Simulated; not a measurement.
# AlBAs2: a trial structure relaxed, part 2 of 2

Aim: relax a trial structure of AlBAs2 and see where it ends.

DFT PBE, scalar-relativistic, plane waves, PAW. The steps go on from the part before.

## Step 4: Full relaxation

The end of the coarse run is made exact in the group found at a tolerance of 0.06 Å and reduced to its primitive cell.

File input.yaml:

```yaml
crystal:
  lattice:
    - [3.7000143414, 0.0, 0.0]
    - [-1.8500071707, 3.2043064141, 0.0]
    - [0.0, 0.0, 6.2750716764]
  atoms:
    - { symbol: Al, position: [0.6666666667, 0.3333333333, 0.5040094562] }
    - { symbol: B, position: [0.3333333333, 0.6666666667, 0.0064034651] }
    - { symbol: As, position: [0.3333333333, 0.6666666667, 0.340770887] }
    - { symbol: As, position: [0.6666666667, 0.3333333333, 0.9008162117] }
basis:
  ecutwfc: 420
kpoints:
  mp_grid: { grid: [12, 12, 6] }
hamiltonian:
  xc: pbe
scf:
  occupations: { method: gaussian, width: 0.01 }
output:
  forces: true
  stress: true
  eigenvalues: true
relax:
  adjacent_minimum: "off"
  f_tol: 0.01
  max_steps: 80
  cell: { stress_tol: 0.05 }
```

Started as:

```sh
dft run input.yaml --threads 1 --pin off --max-ram 2560MiB --backend cpu --events-out ev --progress --plain --runs-dir out
```

Standard output, shortened:

```text
Warning: RAYON_NUM_THREADS=1 ignored (pool sized by the plan → 1); use --threads N
[...]
Pseudopotentials: kind: paw
Pseudopotential: Al, paw, valence charge 3, recommended cutoff 420 eV (normal), Al.paw
Pseudopotential: B, paw, valence charge 3, recommended cutoff 420 eV (normal), B.paw
Pseudopotential: As, paw, valence charge 15, recommended cutoff 420 eV (normal), As.paw
Functional definition: PBE
[...]
Crystal: 4 atoms, lattice volume = 74.397 Å³
Basis set: ecut = 420 eV, 1449 PW (Γ), exchange–correlation on 50×50×90 points (8 copies of the dense FFT grid, shifted against one another)
Bands: 22, of which v1, the nominal top of the filled ones, is band 18 counted from 1 (17 counted from 0)
Symmetry: 6 space group operations
Space group: P3m1 (ITA 156), of the structure as read, at distance tolerance 4.2e-5 Å
k-points: 100 of 864 (time reversal used)
[...]
        0.012573       0.000000       0.000000
       -0.000000       0.012573      -0.000000
        0.000000      -0.000000       0.020425
  P = ⅓ Tr σ = 0.0152 GPa (0.152 kbar)
--- Band table (eV; the first three rows and the last of 100) ---
[... band rows left out ...]
[...]
--- Relaxed structure (3 steps of the walk, 2 accepted, 1 SCFs on fresh bases) ---
  F+E_penalty+E_count = -10405.70061784 eV   max|allowed force component| = 4.522e-3 eV/Å   (the final SCF, on the basis selected at the relaxed cell)
  cell:  # Å, volume = 74.3552 Å³
    - [3.6972676783617477, 2.2590746586216257e-33, 2.4622172543708707e-20]
    - [-1.8486338391808739, 3.201927734052387, -1.2311086271854353e-20]
    - [4.1758188829085423e-20, 0.0, 6.280858276658428]
  atoms:
    - { symbol: Al, position: [0.6666666666666666, 0.33333333333333337, 0.5041518871887642] }
    - { symbol: B, position: [0.3333333333333333, 0.6666666666666667, 0.00665588665926695] }
    - { symbol: As, position: [0.3333333333333333, 0.6666666666666667, 0.34044112838718066] }
    - { symbol: As, position: [0.6666666666666666, 0.33333333333333337, 0.9007511177647881] }
```

Run time: 56 s. Hardware: 1 thread of Intel Xeon Platinum 8259CL at 2.50GHz (Skylake/Cascade Lake), shared host; peak memory 0.55 GiB.

Step by step:

| step | E - E(step 1) (eV/cell) | largest force component (eV/Å) | pressure (GPa) | volume (Å³) |
| --- | --- | --- | --- | --- |
| 1 | 0.0000 | 0.0260 | -0.01 | 74.40 |
| 2 | 0.0001 | 0.0534 | -0.02 | 74.37 |
| 3 | -0.0001 | 0.0045 | 0.02 | 74.36 |
| 4 | -0.0001 | 0.0045 | 0.02 | 74.36 |

Step 1 is the start. Step 4 repeats the geometry before it on a plane-wave basis chosen anew for that cell, so its energy need not be comparable with the rows above. Step 2 was tried and not accepted.

|  | before | after | change |
| --- | --- | --- | --- |
| a (Å) | 3.700 | 3.697 | -0.1 % |
| b (Å) | 3.700 | 3.697 | -0.1 % |
| c (Å) | 6.275 | 6.281 | +0.1 % |
| volume (Å³/atom) | 18.60 | 18.59 | -0.1 % |
| shortest distance (Å) | 2.098 | 2.096 | -0.1 % |
| space group (0.01 Å) | P3m1 | P3m1 | same |

Forces and stress were held to the start's 6 operations: a distortion of lower symmetry was not tested.

## Step 5: A run with other settings

File input.yaml:

```yaml
crystal:
  lattice:
    - [3.6972676784, 0.0, 0.0]
    - [-1.8486338392, 3.2019277341, 0.0]
    - [0.0, 0.0, 6.2808582767]
  atoms:
    - { symbol: Al, position: [0.6666666667, 0.3333333333, 0.5041518872] }
    - { symbol: B, position: [0.3333333333, 0.6666666667, 0.0066558867] }
    - { symbol: As, position: [0.3333333333, 0.6666666667, 0.3404411284] }
    - { symbol: As, position: [0.6666666667, 0.3333333333, 0.9007511178] }
basis:
  ecutwfc: 420
kpoints:
  mp_grid: { grid: [12, 12, 6] }
hamiltonian:
  xc: pbe
scf:
  occupations: { method: gaussian, width: 0.01 }
  convergence: { dr2_threshold: -1.0e-06 }
  max_iter: 50
output:
  forces: true
  eigenvalues: true
  stress: true
```

Started as:

```sh
dft run input.yaml --threads 1 --pin off --max-ram 2560MiB --backend cpu --events-out ev --progress --plain --runs-dir out
```

Standard output:

```text
Error: invalid value for `scf.convergence.dr2_threshold`: must be finite and > 0; got -0.000001 eV
```

Run time: 0.03 s. Hardware: 1 thread of Intel Xeon Platinum 8259CL at 2.50GHz (Skylake/Cascade Lake), shared host; peak memory 0.043 GiB.

## Step 6: What went wrong

The program refused the input before any cycle. The line that matters: «invalid value for `scf.convergence.dr2_threshold`: must be finite and > 0; got -0.000001 eV»

The suspect setting: scf.convergence.dr2_threshold is -1.0e-06. The number typed is not permitted for that setting.

Fix: delete scf.convergence.dr2_threshold (the default then holds).

## Step 7: What came out

What follows sums up all 2 parts. Changes of volume or cell count from the first structure of part 1.

```
                              quantity                                                                       value
symmetry at the end (tolerance 0.02 Å)                                                  space group P3m1 (No. 156)
                     conventional cell  a = 3.697 Å, b = 3.697 Å, c = 6.281 Å, α = 90.00°, β = 90.00°, γ = 120.00°
                                volume                                                               18.59 Å³/atom
              energy over the elements                                                                0.00 eV/atom
                       gap on the mesh                                                                     0.29 eV
```

What this shows: The space group P3m1 (No. 156) is kept, and the volume per atom grows by 4.6 % from the first guess. The formation energy of this structure is too near zero to say whether it is bound against the elements. No finished test with a distortion of lower symmetry is shown, so the end may be a saddle point.
